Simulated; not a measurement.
**LuHg: a line through a two-coordinate scan**

Computed with an electronic-structure code (DFT PBE, scalar-relativistic, plane waves, PAW, unless a step's input says otherwise).

### 1 The structure to begin with

The structure is cubic, space group Pm-3m (No. 221). The conventional cell has a = 3.654 Å, b = 3.654 Å, c = 3.654 Å, α = 90.00°, β = 90.00°, γ = 90.00°. Around Lu (site symmetry m-3m) lie 8 Hg at 3.16 Å. Hg (site symmetry m-3m) is surrounded by 8 Lu at 3.16 Å.

As a file:

```cif
data_structure
_symmetry_space_group_name_H-M 'Pm-3m'
_symmetry_Int_Tables_number 221
_cell_length_a 3.6536
_cell_length_b 3.6536
_cell_length_c 3.6536
_cell_angle_alpha 90.000
_cell_angle_beta 90.000
_cell_angle_gamma 90.000
_cell_volume 48.77
loop_
_atom_site_label
_atom_site_type_symbol
_atom_site_symmetry_multiplicity
_atom_site_Wyckoff_symbol
_atom_site_fract_x
_atom_site_fract_y
_atom_site_fract_z
_atom_site_occupancy
Lu1 Lu 1 a 0.00000 0.00000 0.00000 1
Hg1 Hg 1 b 0.50000 0.50000 0.50000 1
```

It is the result of an earlier relaxation at this level (volume 24.38 Å³/atom; gap on the mesh: none (metal)).

### 2 What is varied

The energy is mapped over two normal modes frozen in (zone-centre modes of the cell shown).

First coordinate, amplitude of mode 4 (80 cm⁻¹), largest displacement: 11 values from −0.196 Å. Second coordinate, amplitude of mode 5 (80 cm⁻¹), largest displacement: 11 values from −0.196 Å.

Nothing else is relaxed (the cell and all other modes fixed). Energies count from the relaxed high-symmetry cell. Points are written as (first, second).

The modes come from a phonon run on the reference cell, made beforehand.

The patterns, per unit of each coordinate (Å):

```tsv
atom	x1	y1	z1	x2	y2	z2
Lu1	1.000	0.000	0.000	0.000	1.000	0.000
Hg2	-0.872	0.000	0.000	0.000	-0.872	0.000
```

### 3 The run at (−0.196 Å, −0.196 Å)

The input, input.yaml:

```yaml
crystal:
  lattice:
    - [3.6535583484, 0.0, 0.0]
    - [0.0, 3.6535583484, 0.0]
    - [0.0, 0.0, 3.6535583484]
  atoms:
    - { symbol: Lu, position: [-0.0536463309, -0.0536463309, 0.0] }
    - { symbol: Hg, position: [0.5467931119, 0.5467931119, 0.5] }
basis:
  ecutwfc: 420
kpoints:
  mp_grid: { grid: [12, 12, 12] }
hamiltonian:
  xc: pbe
scf:
  occupations: { method: gaussian, width: 0.15 }
output:
  forces: true
  stress: true
  eigenvalues: true
```

Command:

```bash
$ dft run input.yaml --threads 2 --pin off --max-ram 5120MiB --backend cpu --events-out ev --progress --plain --runs-dir out
```

What time and memory should one allow on 2 threads of AMD EPYC 9R45 (Zen 5), shared host?

About 6.6 s, with a peak of 0.68 GiB.
